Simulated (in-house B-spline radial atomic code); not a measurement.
# Cm⁵⁶⁺: excited configurations

Aim: the energies of several excited configurations of Cm⁵⁶⁺ above a reference configuration, each from its own self-consistent run.

The numbers are computed with in-house B-spline radial atomic code version 1 (Dirac-Hartree-Fock, average of configuration, Fermi nucleus, basis-set limit), except any that are marked as measured or tabulated.

### 1 The atom as given

* element: curium (Z = 96)
* charge: +56
* electrons: 40
* configuration: [Kr] 4d4
* Hamiltonian: Dirac-Coulomb
* nucleus: Fermi, rms radius 5.815 fm

The outer shells:

[Kr] 4d4
```
[Kr] core
4d [↑ ][↑ ][↑ ][↑ ][  ]
```

The boxes draw the filling by Hund's rule, which heavy ions in jj coupling don't follow; these runs average over all states of the configuration.

Settings, as recorded:

```ini
Z = 96
electrons = 40.0
configuration = [Kr] 4d4
hamiltonian = dirac
method = hf
spin_polarised = False
nucleus = fermi
rms_radius = 5.815319278795736
mass_number = 247
atomic_mass = 247.070352678
speed_of_light = 137.035999084
```

This reference run was done before. Its total energy is -28915.125576 hartree, and its levels are (the highest eight at most):

```csv
orbital,occupation,energy (eV),<r> (bohr)
3p3/2,4,-7849.24,0.1458
3d3/2,4,-7257.74,0.1255
3d5/2,6,-7030.80,0.1308
4s1/2,2,-4336.26,0.2765
4p1/2,2,-4153.01,0.2717
4p3/2,4,-3776.94,0.2986
4d3/2,1.6,-3519.15,0.2855
4d5/2,2.4,-3444.89,0.2929
```

### 2 [Kr] 4d3 6p1

Changes to the settings of step 1:

```diff
@@ -2,3 +2,3 @@
 electrons = 40.0
-configuration = [Kr] 4d4
+configuration = [Kr] 4d3 6p1
 hamiltonian = dirac
```

From the run's result record (rounded, not every field):

```text
{
  "status": "converged",
  "scf [iteration, energy, orbital gradient]": [
    [1, -28669.9630617, 14.0],
    [2, -28839.2678207, 1.79],
    [3, -28842.2524708, 0.764],
    [4, -28842.8050632, 0.326],
    [5, -28842.926861, 0.0471],
    [6, -28842.9294776, 0.000289],
    [7, -28842.9294777, 6.05e-06],
    [8, -28842.9294777, 3.92e-08]
  ],
  "energy [hartree]": {"total": -28842.9294777, "kinetic": 36707.2665078, "nuclear": -70573.6689044, "coulomb": 5396.27401809, "exact_exchange": -372.801099138},
  "breit [hartree]": {"gaunt": 47.43822, "retardation": -4.871282, "frequency_dependence": -1.246877},
  "qed [hartree]": {"self_energy": 40.88793, "uehling": -10.9049, "wichmann_kroll": 0.608344},
  "recoil [hartree]": 0.03769014,
  "total_with_corrections [hartree]": -28770.9803543,
  "orbitals [hartree, bohr; first row names the columns]": [
    ["name", "occ", "eps", "<r>"],
    ["1s1/2", 2.0, -4863.6353, 0.012807],
    ["2s1/2", 2.0, -1023.847, 0.052842],
    ["2p1/2", 2.0, -991.91682, 0.042572],
    ["2p3/2", 4.0, -817.37082, 0.05329],
    ["3s1/2", 2.0, -346.91239, 0.1362],
    ["3p1/2", 2.0, -332.71286, 0.12757],
    ["3p3/2", 4.0, -290.43446, 0.14564],
    ["3d3/2", 4.0, -268.75794, 0.12539],
    ["3d5/2", 6.0, -260.39817, 0.13068],
    ["4s1/2", 2.0, -160.76689, 0.27574],
    ["4p1/2", 2.0, -154.01782, 0.2709],
    ["4p3/2", 4.0, -140.09846, 0.29753],
    ["4d3/2", 1.2, -130.76918, 0.28432],
    ["4d5/2", 1.8, -128.01556, 0.29158],
    ["6p1/2", 0.33333, -57.558978, 0.72883],
    ["6p3/2", 0.66667, -54.397814, 0.77215]
  ],
  "sum_r [bohr^k]": {"-1": 735.349, "1": 6.732521, "2": 2.066567},
  "energy_minus_base [hartree]": 72.1960983,
  "energy_minus_base_with_corrections [hartree]": 72.1530441
}
```

Run time: 0.69 s. Hardware: 1 thread, shared host.

energy_minus_base is the energy less that of the reference run.

### 3 Configuration [Kr] 4d3 7d1

Changes to the settings of step 2:

```diff
@@ -2,3 +2,3 @@
 electrons = 40.0
-configuration = [Kr] 4d3 6p1
+configuration = [Kr] 4d3 7d1
 hamiltonian = dirac
```

Results of the run:

```text
{
  "status": "converged",
  "scf [iteration, energy, orbital gradient]": [
    [1, -28651.4630591, 14.1],
    [2, -28821.3168079, 1.72],
    [3, -28823.9400733, 0.742],
    [4, -28824.4352549, 0.32],
    [5, -28824.5474767, 0.0439],
    [6, -28824.5495965, 0.000287],
    [7, -28824.5495966, 6e-06],
    [8, -28824.5495966, 8.34e-08]
  ],
  "energy [hartree]": {"total": -28824.5495966, "kinetic": 36684.4903366, "nuclear": -70514.8846162, "coulomb": 5378.43851134, "exact_exchange": -372.593828388},
  "breit [hartree]": {"gaunt": 47.3985, "retardation": -4.865252, "frequency_dependence": -1.24451},
  "qed [hartree]": {"self_energy": 40.88137, "uehling": -10.90419, "wichmann_kroll": 0.6082904},
  "recoil [hartree]": 0.03767019,
  "total_with_corrections [hartree]": -28752.6377152,
  "orbitals [hartree, bohr; first row names the columns]": [
    ["name", "occ", "eps", "<r>"],
    ["1s1/2", 2.0, -4864.2138, 0.012807],
    ["2s1/2", 2.0, -1024.3429, 0.05284],
    ["2p1/2", 2.0, -992.42357, 0.042571],
    ["2p3/2", 4.0, -817.86351, 0.053289],
    ["3s1/2", 2.0, -347.36204, 0.13619],
    ["3p1/2", 2.0, -333.16257, 0.12757],
    ["3p3/2", 4.0, -290.87863, 0.14563],
    ["3d3/2", 4.0, -269.2132, 0.12538],
    ["3d5/2", 6.0, -260.85153, 0.13067],
    ["4s1/2", 2.0, -161.1676, 0.2757],
    ["4p1/2", 2.0, -154.41769, 0.27086],
    ["4p3/2", 4.0, -140.49046, 0.29747],
    ["4d3/2", 1.2, -131.17395, 0.2842],
    ["4d5/2", 1.8, -128.41804, 0.29145],
    ["7d3/2", 0.4, -37.312167, 1.0957],
    ["7d5/2", 0.6, -36.910205, 1.1083]
  ],
  "sum_r [bohr^k]": {"-1": 734.7366, "1": 7.07709, "2": 2.789842},
  "energy_minus_base [hartree]": 90.5759794,
  "energy_minus_base_with_corrections [hartree]": 90.4956832
}
```

It took 0.73 s on 1 thread, shared host.

### 4 Configuration [Ar] 3d9 4s2 4p6 4d4 5f1

Changes to the settings of step 3:

```diff
@@ -2,3 +2,3 @@
 electrons = 40.0
-configuration = [Kr] 4d3 7d1
+configuration = [Ar] 3d9 4s2 4p6 4d4 5f1
 hamiltonian = dirac
```

Results of the run:

```text
{
  "status": "converged",
  "scf [iteration, energy, orbital gradient]": [
    [1, -28553.0249061, 14.0],
    [2, -28721.7324172, 1.58],
    [3, -28724.3510344, 0.682],
    [4, -28724.8435667, 0.294],
    [5, -28724.9550383, 0.0401],
    [6, -28724.9571317, 0.000265],
    [7, -28724.9571318, 6.51e-06],
    [8, -28724.9571318, 6.59e-08]
  ],
  "energy [hartree]": {"total": -28724.9571318, "kinetic": 36586.5514572, "nuclear": -70276.741267, "coulomb": 5329.62038156, "exact_exchange": -364.387703542},
  "breit [hartree]": {"gaunt": 47.12458, "retardation": -4.838594, "frequency_dependence": -1.244168},
  "qed [hartree]": {"self_energy": 40.89505, "uehling": -10.90838, "wichmann_kroll": 0.6085232},
  "recoil [hartree]": 0.03769016,
  "total_with_corrections [hartree]": -28653.28243,
  "orbitals [hartree, bohr; first row names the columns]": [
    ["name", "occ", "eps", "<r>"],
    ["1s1/2", 2.0, -4866.77, 0.012807],
    ["2s1/2", 2.0, -1026.7415, 0.052822],
    ["2p1/2", 2.0, -994.8799, 0.042555],
    ["2p3/2", 4.0, -820.22549, 0.053258],
    ["3s1/2", 2.0, -348.37166, 0.13588],
    ["3p1/2", 2.0, -334.24277, 0.12724],
    ["3p3/2", 4.0, -291.70682, 0.14521],
    ["3d3/2", 3.6, -270.6091, 0.12483],
    ["3d5/2", 5.4, -262.17533, 0.13007],
    ["4s1/2", 2.0, -161.00417, 0.27486],
    ["4p1/2", 2.0, -154.32294, 0.26991],
    ["4p3/2", 4.0, -140.28214, 0.2965],
    ["4d3/2", 1.6, -130.92907, 0.28314],
    ["4d5/2", 2.4, -128.14282, 0.29043],
    ["5f5/2", 0.42857, -71.451079, 0.4922],
    ["5f7/2", 0.57143, -71.067682, 0.49567]
  ],
  "sum_r [bohr^k]": {"-1": 732.256, "1": 6.607976, "2": 1.76692},
  "energy_minus_base [hartree]": 190.168444,
  "energy_minus_base_with_corrections [hartree]": 189.850968
}
```

Run time: 0.85 s. Hardware: 1 thread, shared host.

Radial density 4πr²n(r) and radial functions P(r) = rR(r):

```csv
r (bohr),4πr²n,3d5/2,4d5/2,5f7/2
0.00117,35.10,0.0001,0.0001,0.0000
0.00172,54.97,0.0003,0.0002,0.0000
0.00253,81.81,0.0010,0.0007,0.0000
0.00372,113.1,0.0030,0.0020,0.0000
0.00546,140.7,0.0088,0.0059,0.0001
0.00801,152.8,0.0249,0.0167,0.0002
0.0118,143.7,0.0685,0.0459,0.0009
0.0173,133.4,0.1772,0.1181,0.0037
0.0254,154.9,0.4266,0.2816,0.0141
0.0372,185.5,0.9186,0.5934,0.0488
0.0547,159.9,1.7117,1.0504,0.1533
0.0803,144.4,2.5657,1.3719,0.4066
0.118,163.1,2.8410,0.9202,0.8454
0.173,87.51,2.0537,-0.6223,1.1736
0.254,65.60,0.8087,-2.0411,0.6075
0.373,32.96,0.1342,-1.6552,-0.9809
0.548,4.613,0.0065,-0.4603,-1.6389
0.805,0.4105,0.0000,-0.0323,-0.6411
1.18,0.002716,0.0000,-0.0003,-0.0530
1.73,2.544e-07,0.0000,0.0000,-0.0005
```

On the record's full grid the radial density has clear maxima near r = 0.0080, 0.037, 0.12 bohr.

X-ray form factor of the spherical density:

```csv
sinθ/λ (1/Å),f (electrons)
0,40.000
0.1,39.870
0.2,39.486
0.3,38.862
0.4,38.023
0.6,35.822
0.8,33.159
1,30.309
1.4,24.855
1.8,20.424
2.5,15.327
4,9.404
6,5.506
```

### 5 Run with [Kr] 4d3 6g1

Changes to the settings of step 4:

```diff
@@ -2,3 +2,3 @@
 electrons = 40.0
-configuration = [Ar] 3d9 4s2 4p6 4d4 5f1
+configuration = [Kr] 4d3 6g1
 hamiltonian = dirac
```

Results of the run:

```text
{
  "status": "converged",
  "scf [iteration, energy, orbital gradient]": [
    [1, -28660.3058446, 14.0],
    [2, -28830.3726554, 1.79],
    [3, -28833.2004195, 0.766],
    [4, -28833.7288352, 0.328],
    [5, -28833.8469463, 0.0463],
    [6, -28833.8493223, 0.000295],
    [7, -28833.8493224, 6.71e-06],
    [8, -28833.8493224, 8.21e-08]
  ],
  "energy [hartree]": {"total": -28833.8493224, "kinetic": 36693.1487262, "nuclear": -70549.5798774, "coulomb": 5395.1769266, "exact_exchange": -372.595097797},
  "breit [hartree]": {"gaunt": 47.37974, "retardation": -4.861662, "frequency_dependence": -1.244403},
  "qed [hartree]": {"self_energy": 40.88102, "uehling": -10.90427, "wichmann_kroll": 0.6082949},
  "recoil [hartree]": 0.03772848,
  "total_with_corrections [hartree]": -28761.9528719,
  "orbitals [hartree, bohr; first row names the columns]": [
    ["name", "occ", "eps", "<r>"],
    ["1s1/2", 2.0, -4863.8534, 0.012807],
    ["2s1/2", 2.0, -1023.9593, 0.052839],
    ["2p1/2", 2.0, -992.04703, 0.04257],
    ["2p3/2", 4.0, -817.47856, 0.053287],
    ["3s1/2", 2.0, -346.91322, 0.13618],
    ["3p1/2", 2.0, -332.71952, 0.12756],
    ["3p3/2", 4.0, -290.42579, 0.14562],
    ["3d3/2", 4.0, -268.77222, 0.12537],
    ["3d5/2", 6.0, -260.40724, 0.13065],
    ["4s1/2", 2.0, -160.71359, 0.27575],
    ["4p1/2", 2.0, -153.96392, 0.27092],
    ["4p3/2", 4.0, -140.04609, 0.29756],
    ["4d3/2", 1.2, -130.72629, 0.28432],
    ["4d5/2", 1.8, -127.97254, 0.29158],
    ["6g7/2", 0.44444, -46.420371, 0.74057],
    ["6g9/2", 0.55556, -46.331831, 0.74269]
  ],
  "sum_r [bohr^k]": {"-1": 735.098, "1": 6.716287, "2": 2.045489},
  "energy_minus_base [hartree]": 81.2762536,
  "energy_minus_base_with_corrections [hartree]": 81.1805265
}
```

It took 0.74 s on 1 thread, shared host.

### 6 [Ar] 3d9 4s2 4p6 4d4 7f1

Changes to the settings of step 5:

```diff
@@ -2,3 +2,3 @@
 electrons = 40.0
-configuration = [Kr] 4d3 6g1
+configuration = [Ar] 3d9 4s2 4p6 4d4 7f1
 hamiltonian = dirac
```

Results of the run:

```text
{
  "status": "converged",
  "scf [iteration, energy, orbital gradient]": [
    [1, -28516.9682433, 14.0],
    [2, -28685.9551916, 1.58],
    [3, -28688.4917969, 0.681],
    [4, -28688.9714292, 0.294],
    [5, -28689.0807827, 0.0396],
    [6, -28689.0827655, 0.000281],
    [7, -28689.0827656, 6.08e-06],
    [8, -28689.0827656, 8.9e-08]
  ],
  "energy [hartree]": {"total": -28689.0827656, "kinetic": 36551.0461543, "nuclear": -70160.6647389, "coulomb": 5284.53421037, "exact_exchange": -363.998391465},
  "breit [hartree]": {"gaunt": 47.11291, "retardation": -4.835414, "frequency_dependence": -1.244514},
  "qed [hartree]": {"self_energy": 40.8973, "uehling": -10.90881, "wichmann_kroll": 0.6085473},
  "recoil [hartree]": 0.03767117,
  "total_with_corrections [hartree]": -28617.4150667,
  "orbitals [hartree, bohr; first row names the columns]": [
    ["name", "occ", "eps", "<r>"],
    ["1s1/2", 2.0, -4867.9876, 0.012807],
    ["2s1/2", 2.0, -1027.9768, 0.052822],
    ["2p1/2", 2.0, -996.11158, 0.042556],
    ["2p3/2", 4.0, -821.46068, 0.053258],
    ["3s1/2", 2.0, -349.56695, 0.13585],
    ["3p1/2", 2.0, -335.44346, 0.12721],
    ["3p3/2", 4.0, -292.88797, 0.14517],
    ["3d3/2", 3.6, -271.80806, 0.12479],
    ["3d5/2", 5.4, -263.37013, 0.13003],
    ["4s1/2", 2.0, -162.02843, 0.27462],
    ["4p1/2", 2.0, -155.35189, 0.26965],
    ["4p3/2", 4.0, -141.27703, 0.29614],
    ["4d3/2", 1.6, -131.94004, 0.28273],
    ["4d5/2", 2.4, -129.14491, 0.28999],
    ["7f5/2", 0.42857, -35.429617, 1.1011],
    ["7f7/2", 0.57143, -35.292683, 1.106]
  ],
  "sum_r [bohr^k]": {"-1": 731.0469, "1": 7.213001, "2": 2.863859},
  "energy_minus_base [hartree]": 226.04281,
  "energy_minus_base_with_corrections [hartree]": 225.718332
}
```

It took 0.77 s on 1 thread, shared host.

### 7 Energies above the reference

| net move | configuration | energy above the reference (eV) | with Breit, QED, recoil (eV) | largest <r> (bohr) |
| --- | --- | --- | --- | --- |
| 4d → 6p | [Kr] 4d3 6p1 | 1964.56 | 1963.38 | 0.772 |
| 4d → 6g | [Kr] 4d3 6g1 | 2211.64 | 2209.03 | 0.743 |
| 4d → 7d | [Kr] 4d3 7d1 | 2464.70 | 2462.51 | 1.11 |
| 3d → 5f | [Ar] 3d9 4s2 4p6 4d4 5f1 | 5174.75 | 5166.11 | 0.496 |
| 3d → 7f | [Ar] 3d9 4s2 4p6 4d4 7f1 | 6150.94 | 6142.11 | 1.11 |

Quantum defects of the promoted electron, δ = n − ζ/√(−2ε) with ζ = 57 and ε its orbital energy in hartree:

| promotion | δ |
| --- | --- |
| 4d → 6p | 0.587 |
| 4d → 6g | 0.081 |
| 4d → 7d | 0.380 |
| 3d → 5f | 0.224 |
| 3d → 7f | 0.221 |

**Reading.** The lowest of them is 4d → 6p at 1964.56 eV and the highest 3d → 7f at 6150.94 eV. 2 of them lie more than 2 % above the ionisation threshold that Koopmans' theorem gives (3444.89 eV), where such states can decay by emitting an electron. Of those tabulated, the defect is largest for 6p (0.59) and least for 6g (0.08); at this charge much of the defect is relativistic. Two partly filled shells share a symmetry and can mix in the average, which may lower the energy, for: 4d → 7d; 3d → 5f; 3d → 7f. These are averages over configurations, without correlation, not spectroscopic levels.
